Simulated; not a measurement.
**Be3Au2: what a guessed cell relaxes into**

The task: take a trial cell of Be3Au2 to zero force and stress.

Method: DFT PBE, scalar-relativistic, plane waves, PAW.

**1. The starting structure**

The structure is trigonal, space group P-3m1 (No. 164). The conventional cell has a = 3.404 Å, b = 3.404 Å, c = 6.617 Å, α = 90.00°, β = 90.00°, γ = 120.00°. Around Be (site symmetry 3m) lie 3 Be at 2.09 Å. Be (site symmetry -3m) is surrounded by 6 Be at 2.09 Å and 2 Au at 2.27 Å. Around Au (site symmetry 3m) lie 1 Au at 2.07 Å and 1 Be at 2.27 Å.

Coordinates:

```cif
data_structure
_symmetry_space_group_name_H-M 'P-3m1'
_symmetry_Int_Tables_number 164
_cell_length_a 3.4044
_cell_length_b 3.4044
_cell_length_c 6.6166
_cell_angle_alpha 90.000
_cell_angle_beta 90.000
_cell_angle_gamma 120.000
_cell_volume 66.41
loop_
_atom_site_label
_atom_site_type_symbol
_atom_site_symmetry_multiplicity
_atom_site_Wyckoff_symbol
_atom_site_fract_x
_atom_site_fract_y
_atom_site_fract_z
_atom_site_occupancy
Be1 Be 2 d 0.33333 0.66667 0.89143 1
Be2 Be 1 a 0.00000 0.00000 0.00000 1
Au1 Au 2 c 0.00000 0.00000 0.34353 1
```

The cell is invented: random cell by space group and Wyckoff sites (P-3m1, No. 164). The dimensions are guesses.

**2. The guess as it stands, on a coarse mesh**

Input file input.yaml:

```yaml
crystal:
  lattice:
    - [3.40438796, 0.0, 0.0]
    - [-1.70219398, 2.94828646, 0.0]
    - [0.0, 0.0, 6.6166091]
  atoms:
    - { symbol: Be, position: [0.33333333, 0.66666667, 0.89143136] }
    - { symbol: Be, position: [0.66666667, 0.33333333, 0.10856864] }
    - { symbol: Be, position: [0.0, 0.0, 0.0] }
    - { symbol: Au, position: [0.0, 0.0, 0.34352687] }
    - { symbol: Au, position: [0.0, 0.0, 0.65647313] }
basis:
  ecutwfc: 420
kpoints:
  mp_grid: { grid: [6, 6, 4] }
hamiltonian:
  xc: pbe
scf:
  occupations: { method: gaussian, width: 0.1 }
  lower_state_search: "off"
output:
  forces: true
  stress: true
  eigenvalues: true
```

Started as:

```bash
$ dft run input.yaml --threads 1 --pin off --max-ram 2560MiB --backend cpu --events-out ev --progress --plain --runs-dir out
```

Log, shortened:

```text
[...]
SCF converged after 6 iterations
Free energy (F): -26572.145596 eV
[...]
E sigma→0 (E₀):  -26572.142129 eV
Entropy (-TS):   -0.006935 eV (-1.387 meV/atom)
Fermi energy:    12.820366 eV
[...]
--- Forces (eV/Å), atoms counted from 1 ---
  atom   1  Be    -0.00000000    -0.00000000    -0.57506773
  atom   2  Be     0.00000000     0.00000000     0.57506773
  atom   3  Be     0.00000000     0.00000000     0.00000000
  atom   4  Au    -0.00000000    -0.00000000   -16.83023876
  atom   5  Au     0.00000000     0.00000000    16.83023876
[...]
--- Stress (GPa, compression-positive) ---
        2.460166      -0.000000       0.000000
       -0.000000       2.460166      -0.000000
        0.000000       0.000000      89.176714
  P = ⅓ Tr σ = 31.3657 GPa (313.657 kbar)
--- Band table (eV; the first three rows and the last of 24) ---
  k-point 0: bands = ["-93.3420", "-93.1628", "-46.0081", "-44.6101", "-44.6101", "-44.4134", "-44.4134", "-44.3433", "2.9259", "5.1863", "6.2996", "6.2996", "6.5638", "7.3824", "7.8323", "7.8323", "8.8035", "8.8035", "9.1045", "10.1201", "10.1201", "15.7991", "15.7991", "16.1416", [...]
[...]
```

Wall time 1.1 s (1 thread of AMD EPYC 9R14 (Zen 4), shared host); peak memory 0.39 GiB.

The probe gives pressure 31.4 GPa, largest force 16.83 eV/Å, gap on this mesh none (metal). A guess like this is first relaxed loosely on the coarse mesh.

**3. A loose first relaxation**

input.yaml, as its differences from that of step 2:

```diff
@@ -24 +24,6 @@
   eigenvalues: true
+relax:
+  adjacent_minimum: "off"
+  f_tol: 0.04
+  max_steps: 70
+  cell: { stress_tol: 0.4 }
```

Started as:

```bash
$ dft run input.yaml --threads 1 --pin off --max-ram 2560MiB --backend cpu --events-out ev --progress --plain --runs-dir out
```

Log:

```text
Warning: RAYON_NUM_THREADS=1 ignored (pool sized by the plan → 1); use --threads N
Engine: dft, x86_64-unknown-linux-gnu
Pseudopotentials: kind: paw
Pseudopotential: Be, paw, valence charge 2, recommended cutoff 420 eV (normal), Be.paw
Pseudopotential: Au, paw, valence charge 19, recommended cutoff 420 eV (normal), Au.paw
Functional definition: PBE
  parameter kappa = 0.804
  parameter beta = 0.06672455060314922
  exchange = pbe_x(kappa = kappa, mu = beta*pi^2/3)
  correlation = pbe_c(beta = beta)
Crystal: 5 atoms, lattice volume = 66.412 Å³
Basis set: ecut = 420 eV, 1319 PW (Γ), exchange–correlation on 48×48×90 points (8 copies of the dense FFT grid, shifted against one another)
Bands: 27, of which v1, the nominal top of the filled ones, is band 22 counted from 1 (21 counted from 0)
Symmetry: 12 space group operations
Space group: P-3m1 (ITA 164), of the structure as read, at distance tolerance 4.0e-5 Å
k-points: 24 of 144
Non-local potential: Be, projectors of the file, l = 0: 2, l = 1: 2, l = 2: 1
Non-local potential: Au, projectors of the file, l = 0: 3, l = 1: 2, l = 2: 2, l = 3: 1
PAW form: soft (Blöchl's): semilocal exchange-correlation on the pseudo side does not see the compensation charge
PAW one-centre angular grid: Be, 110 points (default); XC on 64 Gauss nodes
PAW one-centre angular grid: Au, 590 points (default); XC on 64 Gauss nodes
Initial density: superposition of atomic densities (neutral atoms: chi_scale 0, normalization atom), corrected by the library's trained network
Initial wavefunctions: pseudopotential atomic-orbital guess
Functional: x = pbe(κ = 0.804, μ = 0.2195149727645171), c = pbe(β = 0.06672455060314922)
SCF iter   1: F=—  HF=-26572.146441 eV  |F-HF|=—  |Δ(HF+E_count)|=         —  Δρ=4.33e-3  dr2=2.86e-2  ethr=1.77e-3  ⟨swp⟩=6.2  Hψ=2980  notcnv=0
preconditioner: auto → Resta (q_TF=auto, 2.547 Å⁻¹)  ε∞=9.4  [insulator: Δε(μ)=0.212 eV  Ē_g=8.311 eV  σ=0.100 eV  W_gap=0.72  n_scr=22 (ndim 8)  ℏωp=24.1 eV  f_vac=0.000  D(μ)=1.34/eV (n_scr^D=4)  ε∞_Penn≈9.4]
SCF iter   2: F=—  HF=-26572.144817 eV  |F-HF|=—  |Δ(HF+E_count)|=   1.62e-3  Δρ=1.81e-3  dr2=1.78e-3  ethr=6.49e-5  ⟨swp⟩=1.2  Hψ=869  notcnv=0
SCF iter   3: F=—  HF=-26572.145207 eV  |F-HF|=—  |Δ(HF+E_count)|=   3.90e-4  Δρ=8.61e-4  dr2=3.55e-4  ethr=4.03e-6  ⟨swp⟩=2.6  Hψ=967  notcnv=0
SCF iter   4: F=—  HF=-26572.145376 eV  |F-HF|=—  |Δ(HF+E_count)|=   1.69e-4  Δρ=1.85e-4  dr2=2.66e-5  ethr=8.06e-7  ⟨swp⟩=2.0  Hψ=922  notcnv=0
SCF iter   5: F=—  HF=-26572.145596 eV  |F-HF|=—  |Δ(HF+E_count)|=   2.20e-4  Δρ=4.06e-5  dr2=2.34e-6  ethr=6.05e-8  ⟨swp⟩=2.0  Hψ=927  notcnv=0
SCF iter   6: F=-26572.145596 eV  HF=-26572.145596 eV  |F-HF|=1.51e-8  |Δ(HF+E_count)|=   3.04e-7  Δρ=8.56e-6  dr2=6.34e-8  ethr=2.27e-10  ⟨swp⟩=6.1  Hψ=2900  notcnv=0
SCF 1 converged in 6 iterations: F = -26572.145596 eV  dr2 = 6.34e-8
relax step   1: F+E_penalty+E_count = -26572.14559582 eV  Δ(F+E_penalty+E_count) = +0.000e0 eV  max|allowed force component| = 1.683e1 eV/Å  Δτ_max = 0.0000 Å  P = +31.366 GPa  Ω = 66.412 Å³  (6 SCF iters, dr2 threshold 1.00e-7 eV, accepted)
Crystal: 5 atoms, lattice volume = 69.238 Å³
Basis set: ecut = 420 eV, 1355 PW (Γ), exchange–correlation on 48×48×90 points (8 copies of the dense FFT grid, shifted against one another)
Initial density: handed on by an earlier stage of this run
Initial wavefunctions: those handed on with the density
iter 1 solved again at ethr=2.25e-3 eV; its pass at ethr=3.10e-3 eV (dr2=9.89e-1 eV) is discarded
SCF iter   1: F=—  HF=-26575.437799 eV  |F-HF|=—  |Δ(HF+E_count)|=         —  Δρ=3.15e-2  dr2=1.00e0  ethr=2.25e-3  ⟨swp⟩=1.0  Hψ=3524  notcnv=0
preconditioner: auto → Kerker (q_TF=auto, 2.530 Å⁻¹)  [metal: Δε(μ)=0.036 eV  Ē_g=8.062 eV  σ=0.100 eV  W_gap=0.20  n_scr=22 (ndim 8)  ℏωp=23.6 eV  f_vac=0.000  D(μ)=1.84/eV (n_scr^D=10)]
SCF iter   2: F=—  HF=-26575.321111 eV  |F-HF|=—  |Δ(HF+E_count)|=   1.17e-1  Δρ=1.64e-2  dr2=3.65e-1  ethr=2.25e-3  ⟨swp⟩=1.0  Hψ=649  notcnv=0
SCF iter   3: F=—  HF=-26575.260607 eV  |F-HF|=—  |Δ(HF+E_count)|=   6.05e-2  Δρ=2.24e-3  dr2=9.57e-3  ethr=8.29e-4  ⟨swp⟩=2.5  Hψ=1022  notcnv=0  defer=4
SCF iter   4: F=—  HF=-26575.259843 eV  |F-HF|=—  |Δ(HF+E_count)|=   7.64e-4  Δρ=1.08e-3  dr2=2.02e-3  ethr=2.18e-5  ⟨swp⟩=1.5  Hψ=877  notcnv=0  defer=4
SCF iter   5: F=—  HF=-26575.259690 eV  |F-HF|=—  |Δ(HF+E_count)|=   1.53e-4  Δρ=3.49e-4  dr2=1.79e-4  ethr=4.59e-6  ⟨swp⟩=2.5  Hψ=925  notcnv=0  defer=4
SCF iter   6: F=—  HF=-26575.259954 eV  |F-HF|=—  |Δ(HF+E_count)|=   2.64e-4  Δρ=9.76e-5  dr2=9.86e-6  ethr=4.07e-7  ⟨swp⟩=2.1  Hψ=896  notcnv=0  defer=4
SCF iter   7: F=-26575.259957 eV  HF=-26575.259957 eV  |F-HF|=1.03e-7  |Δ(HF+E_count)|=   2.82e-6  Δρ=2.61e-5  dr2=4.83e-7  ethr=1.14e-9  ⟨swp⟩=6.3  Hψ=3192  notcnv=0
SCF 2 converged in 7 iterations: F = -26575.259957 eV  dr2 = 4.83e-7
relax step   2: F+E_penalty+E_count = -26575.25995656 eV  Δ(F+E_penalty+E_count) = -3.114e0 eV  max|allowed force component| = 5.044e-1 eV/Å  Δτ_max = 0.1951 Å  P = +7.718 GPa  Ω = 69.238 Å³  energy of the carried Pulay correction = -1.035e-3 eV  (7 SCF iters, dr2 threshold 5.00e-7 eV, accepted)
Crystal: 5 atoms, lattice volume = 70.818 Å³
Basis set: ecut = 420 eV, 1415 PW (Γ), exchange–correlation on 48×48×90 points (8 copies of the dense FFT grid, shifted against one another)
iter 1 solved again at ethr=7.12e-4 eV; its pass at ethr=3.10e-3 eV (dr2=3.13e-1 eV) is discarded
SCF iter   1: F=—  HF=-26575.590205 eV  |F-HF|=—  |Δ(HF+E_count)|=         —  Δρ=8.75e-3  dr2=3.14e-1  ethr=7.12e-4  ⟨swp⟩=1.0  Hψ=3280  notcnv=0
preconditioner: auto → Kerker (q_TF=auto, 2.520 Å⁻¹)  [metal: Δε(μ)=0.144 eV  Ē_g=7.958 eV  σ=0.100 eV  W_gap=0.50  n_scr=22 (ndim 8)  ℏωp=23.3 eV  f_vac=0.000  D(μ)=1.98/eV (n_scr^D=10)]
SCF iter   2: F=—  HF=-26575.556332 eV  |F-HF|=—  |Δ(HF+E_count)|=   3.39e-2  Δρ=4.99e-3  dr2=1.11e-1  ethr=7.12e-4  ⟨swp⟩=1.0  Hψ=648  notcnv=0
preconditioner: auto → Resta (q_TF=auto, 2.520 Å⁻¹)  ε∞=9.7  [insulator: Δε(μ)=0.226 eV  Ē_g=7.897 eV  σ=0.100 eV  W_gap=0.59  n_scr=22 (ndim 8)  ℏωp=23.3 eV  f_vac=0.000  D(μ)=2.04/eV (n_scr^D=10)  ε∞_Penn≈9.7]
SCF iter   3: F=—  HF=-26575.536969 eV  |F-HF|=—  |Δ(HF+E_count)|=   1.94e-2  Δρ=1.09e-3  dr2=3.46e-3  ethr=2.52e-4  ⟨swp⟩=2.0  Hψ=799  notcnv=0
SCF iter   4: F=—  HF=-26575.536398 eV  |F-HF|=—  |Δ(HF+E_count)|=   5.71e-4  Δρ=4.48e-4  dr2=2.32e-4  ethr=7.86e-6  ⟨swp⟩=1.5  Hψ=906  notcnv=0  defer=1
SCF iter   5: F=—  HF=-26575.536419 eV  |F-HF|=—  |Δ(HF+E_count)|=   2.14e-5  Δρ=1.31e-4  dr2=1.28e-5  ethr=5.27e-7  ⟨swp⟩=2.0  Hψ=936  notcnv=0  defer=1
SCF iter   6: F=—  HF=-26575.536421 eV  |F-HF|=—  |Δ(HF+E_count)|=   1.38e-6  Δρ=3.03e-5  dr2=9.45e-7  ethr=2.91e-8  ⟨swp⟩=2.0  Hψ=936  notcnv=0  defer=1
SCF iter   7: F=-26575.536421 eV  HF=-26575.536421 eV  |F-HF|=7.64e-9  |Δ(HF+E_count)|=   7.01e-8  Δρ=5.66e-6  dr2=3.16e-8  ethr=1.14e-9  ⟨swp⟩=7.0  Hψ=2626  notcnv=0
SCF 3 converged in 7 iterations: F = -26575.536421 eV  dr2 = 3.16e-8
relax step   3: F+E_penalty+E_count = -26575.53642084 eV  Δ(F+E_penalty+E_count) = -2.765e-1 eV  max|allowed force component| = 4.232e-1 eV/Å  Δτ_max = 0.0675 Å  P = +2.880 GPa  Ω = 70.818 Å³  energy of the carried Pulay correction = -1.595e-3 eV  (7 SCF iters, dr2 threshold 5.00e-7 eV, accepted)
[... 12 lines left out ...]
relax step   4: F+E_penalty+E_count = -26575.68535252 eV  Δ(F+E_penalty+E_count) = -1.489e-1 eV  max|allowed force component| = 1.042e-1 eV/Å  Δτ_max = 0.1022 Å  P = +0.934 GPa  Ω = 70.418 Å³  energy of the carried Pulay correction = -1.454e-3 eV  (7 SCF iters, dr2 threshold 5.00e-7 eV, accepted)
[... 12 lines left out ...]
relax step   5: F+E_penalty+E_count = -26575.69576259 eV  Δ(F+E_penalty+E_count) = -1.041e-2 eV  max|allowed force component| = 1.306e-1 eV/Å  Δτ_max = 0.0526 Å  P = -0.312 GPa  Ω = 69.469 Å³  energy of the carried Pulay correction = -1.117e-3 eV  (7 SCF iters, dr2 threshold 5.00e-7 eV, accepted)
[... 11 lines left out ...]
relax step   6: F+E_penalty+E_count = -26575.71042053 eV  Δ(F+E_penalty+E_count) = -1.466e-2 eV  max|allowed force component| = 2.073e-2 eV/Å  Δτ_max = 0.0146 Å  P = -0.120 GPa  Ω = 70.164 Å³  energy of the carried Pulay correction = -1.364e-3 eV  (6 SCF iters, dr2 threshold 5.00e-7 eV, accepted)
[... 9 lines left out ...]
relax step   7: F+E_penalty+E_count = -26575.71115858 eV  Δ(F+E_penalty+E_count) = -7.380e-4 eV  max|allowed force component| = 5.799e-3 eV/Å  Δτ_max = 0.0067 Å  P = -0.037 GPa  Ω = 70.461 Å³  energy of the carried Pulay correction = -1.469e-3 eV  (5 SCF iters, dr2 threshold 5.00e-7 eV, accepted)
[... 10 lines left out ...]
relax step   8: F+E_penalty+E_count = -26575.71579565 eV  Δ(F+E_penalty+E_count) = -4.637e-3 eV  max|allowed force component| = 6.977e-3 eV/Å  Δτ_max = 0.0000 Å  P = +0.071 GPa  Ω = 70.461 Å³  stress off target by 5.41e-1 GPa  SCF on the basis re-selected at this cell (its energy is not comparable with the rows above)  (5 SCF iters)
[... 10 lines left out ...]
relax step   9: F+E_penalty+E_count = -26575.71658027 eV  Δ(F+E_penalty+E_count) = -7.846e-4 eV  max|allowed force component| = 8.302e-4 eV/Å  Δτ_max = 0.0048 Å  P = +0.018 GPa  Ω = 70.341 Å³  energy of the carried Pulay correction = +1.981e-5 eV  (4 SCF iters, dr2 threshold 5.00e-7 eV, accepted)
iter 1 solved again at ethr=6.64e-7 eV; its pass at ethr=3.10e-3 eV (dr2=2.92e-4 eV) is discarded
SCF iter   1: F=—  HF=-26575.716488 eV  |F-HF|=—  |Δ(HF+E_count)|=         —  Δρ=1.06e-4  dr2=3.95e-7  ethr=6.64e-7  ⟨swp⟩=2.9  Hψ=4563  notcnv=0
eigensolver tolerance schedule: the retry pair's looser diagonalisation over-reported the residual by 739.32 of it (diagonalisation noise at 0.19 of the residual, at the tolerance the schedule requests for it); recorded, not acted on — ethr = c·dr2/N_el stays at c = 1.0e-1
preconditioner: auto → Kerker (q_TF=auto, 2.523 Å⁻¹)  [metal: Δε(μ)=0.104 eV  Ē_g=7.844 eV  σ=0.100 eV  W_gap=0.46  n_scr=24 (ndim 8)  ℏωp=23.4 eV  f_vac=0.000  D(μ)=3.37/eV (n_scr^D=36)]
SCF iter   2: F=—  HF=-26575.716554 eV  |F-HF|=—  |Δ(HF+E_count)|=   6.59e-5  Δρ=5.37e-5  dr2=1.22e-7  ethr=8.97e-10  ⟨swp⟩=2.3  Hψ=1013  notcnv=0
SCF iter   3: F=—  HF=-26575.716565 eV  |F-HF|=—  |Δ(HF+E_count)|=   1.10e-5  Δρ=4.45e-6  dr2=1.73e-8  ethr=2.78e-10  ⟨swp⟩=1.0  Hψ=661  notcnv=0
SCF iter   4: F=—  HF=-26575.716565 eV  |F-HF|=—  |Δ(HF+E_count)|=   3.70e-8  Δρ=1.73e-6  dr2=4.14e-9  ethr=3.94e-11  ⟨swp⟩=2.4  Hψ=975  notcnv=0
SCF iter   5: F=-26575.716565 eV  HF=-26575.716565 eV  |F-HF|=3.64e-11  |Δ(HF+E_count)|=   5.38e-9  Δρ=2.96e-7  dr2=6.13e-11  ethr=7.27e-12  ⟨swp⟩=4.2  Hψ=2149  notcnv=0
SCF 10 converged in 5 iterations: F = -26575.716565 eV  dr2 = 6.13e-11
relax step  10: F+E_penalty+E_count = -26575.71656533 eV  Δ(F+E_penalty+E_count) = +1.494e-5 eV  max|allowed force component| = 1.031e-3 eV/Å  Δτ_max = 0.0000 Å  P = +0.018 GPa  Ω = 70.341 Å³  stress off target by 5.30e-2 GPa  SCF on the basis re-selected at this cell (its energy is not comparable with the rows above)  (5 SCF iters)
basis re-selected at this cell: Δ(F+E_penalty+E_count) = +1.494e-5 eV, ΔP = -0.000 GPa vs the last step (what re-selecting the basis moved, of the pressure what is left beyond the Pulay correction that the steps carried, after the strain that the cell walked since its last selection, with what the two solves' SCF thresholds leave and, on support functions, any second-order correction that the steps lacked; it is no measure of the basis error at this ecutwfc). This SCF's stress stands 5.30e-2 GPa from its target on what of the cell is left free (relax.cell.stress_tol is 4.00e-1 GPa) and its largest allowed force component is 1.03e-3 eV/Å (relax.f_tol is 4.00e-2 eV/Å): within both
SCF converged after 5 iterations
Free energy (F): -26575.716565 eV
Harris-Foulkes:  -26575.716565 eV  (|F-HF|=3.64e-11)
Internal energy: -26575.699727 eV  (E = F + TS)
E sigma→0 (E₀):  -26575.708146 eV
Entropy (-TS):   -0.016838 eV (-3.368 meV/atom)
Fermi energy:    12.067742 eV
--- Per-component energies (eV) ---
  E_band       = -711.532153
  E_kinetic    = 1266.088950
  E_local      = -5767.276173  (includes V_loc(G=0)·N_el)
  E_nonlocal   = 157.799301
  E_hartree    = 2484.005777
  E_xc         = -513.758377
  E_vxc        = -610.748768  (∫ρ·V_xc dr)
  E_paw        = -19590.085875  (= ΣΔE_a)
  E_vpaw       = -725.410252  (= ΣTr[D̂ρ^β])
  E_aug_tail   = 0.002839  (compensation charges beyond the density's cutoff)
  E_ewald      = -4612.476169
  E_smearing   = -0.016838  (= −TS)
  E_closure    = -0.000000  (closes the sum)
  Σ components = -26575.716565   (vs F -26575.716565, Δ=0.00e0)
--- Forces (eV/Å), atoms counted from 1 ---
  atom   1  Be    -0.00000000    -0.00000000    -0.00042891
  atom   2  Be     0.00000000     0.00000000     0.00042891
  atom   3  Be     0.00000000     0.00000000     0.00000000
  atom   4  Au     0.00000000    -0.00000000    -0.00103107
  atom   5  Au     0.00000000     0.00000000     0.00103107
  max |Σ_I F_I| component: 1.85e-17 eV/Å
--- Stress (GPa, compression-positive) ---
        0.000986      -0.000000      -0.000000
       -0.000000       0.000986      -0.000000
       -0.000000      -0.000000       0.052962
  P = ⅓ Tr σ = 0.0183 GPa (0.183 kbar)
--- Band table (eV; the first three rows and the last of 24) ---
  k-point 0: bands = ["-94.0366", "-94.0312", "-45.6149", "-45.4959", "-45.3917", "-45.3917", "-45.3815", "-45.3815", "2.6758", "4.5922", "5.3651", "6.9580", "7.0475", "7.1195", "7.1195", "7.1596", "7.1596", "7.5520", "7.5520", "8.2464", "8.2464", "13.7554", "16.1914", "16.4727", "16.4727", "18.0003", "18.0003"]
  k-point 1: bands = ["-94.0366", "-94.0312", "-45.6149", "-45.4959", "-45.3917", "-45.3917", "-45.3815", "-45.3815", "2.8332", "4.1646", "5.5563", "6.2240", "7.1226", "7.1226", "7.1687", "7.1687", "7.5607", "7.5607", "8.2154", "8.2154", "8.3565", "12.3866", "16.5677", "16.5677", "17.5086", "17.9671", "17.9671"]
  k-point 2: bands = ["-94.0366", "-94.0312", "-45.6150", "-45.4958", "-45.3917", "-45.3917", "-45.3815", "-45.3815", "3.1167", "3.6817", "5.8229", "5.8460", "7.1259", "7.1259", "7.1773", "7.1773", "7.5712", "7.5712", "8.1829", "8.1829", "9.7131", "10.8277", "16.6721", "16.6721", "17.9252", "17.9252", "18.7976"]
  k-point 23: bands = ["-94.0356", "-94.0302", "-45.6108", "-45.4923", "-45.4158", "-45.4158", "-45.4051", "-45.4051", "5.7847", "6.2025", "6.2025", "6.3575", "6.3575", "6.9341", "7.1691", "7.1691", "7.8440", "7.8440", "9.6324", "10.1237", "10.2532", "10.2532", "13.0726", "13.0726", "13.6043", "15.7400", "15.7400"]
--- Relaxed structure (8 steps of the walk, 8 accepted, 2 SCFs on fresh bases) ---
  F+E_penalty+E_count = -26575.71656533 eV   max|allowed force component| = 1.031e-3 eV/Å   (the final SCF, on the basis selected at the relaxed cell)
  cell:  # Å, volume = 70.3415 Å³
    - [3.2784046864739573, -1.1333468393579072e-33, 4.588485461836434e-17]
    - [-1.6392023432369787, 2.8391817423724053, -2.294242730918217e-17]
    - [8.917965580559605e-17, 2.5173941381980672e-33, 7.557106934988031]
  atoms:
    - { symbol: Be, position: [0.3333333333333333, 0.6666666666666666, 0.8575637799827912] }
    - { symbol: Be, position: [0.6666666666666666, 0.3333333333333333, 0.14243622001720863] }
    - { symbol: Be, position: [4.732200545940064e-35, 1.3990160121142636e-34, 2.6217711364825937e-20] }
    - { symbol: Au, position: [-5.6212905771972945e-18, -2.822800595649228e-33, 0.3209657837605312] }
    - { symbol: Au, position: [5.621290577197292e-18, 2.754210705561136e-33, 0.6790342162394686] }
```

Wall time 13 s (1 thread of AMD EPYC 9R14 (Zen 4), shared host); peak memory 0.4 GiB.

Relaxation path:

```csv
step,energy from step 1 (eV/cell),largest force component (eV/Å),pressure (GPa),volume (Å³)
1,0.0000,16.8302,31.37,66.41
2,-3.1144,0.5044,7.72,69.24
3,-3.3908,0.4232,2.88,70.82
4,-3.5398,0.1042,0.93,70.42
5,-3.5502,0.1306,-0.31,69.47
6,-3.5648,0.0207,-0.12,70.16
7,-3.5656,0.0058,-0.04,70.46
8,-3.5702,0.0070,0.07,70.46
9,-3.5710,0.0008,0.02,70.34
10,-3.5710,0.0010,0.02,70.34
```

Step 1 is the start. Steps 8, 10 each repeat the geometry before them on a plane-wave basis chosen anew, so the energy can jump there without any move.

|  | before | after | change |
| --- | --- | --- | --- |
| a (Å) | 3.404 | 3.278 | -3.7 % |
| b (Å) | 3.404 | 3.278 | -3.7 % |
| c (Å) | 6.617 | 7.557 | +14.2 % |
| volume (Å³/atom) | 13.28 | 14.07 | +5.9 % |
| shortest distance (Å) | 2.071 | 2.177 | +5.2 % |
| space group (0.01 Å) | P-3m1 | P-3m1 | same |

The run keeps the 12 symmetry operations of the start, so it could not have lowered the symmetry.

[end of part 1 of 3]
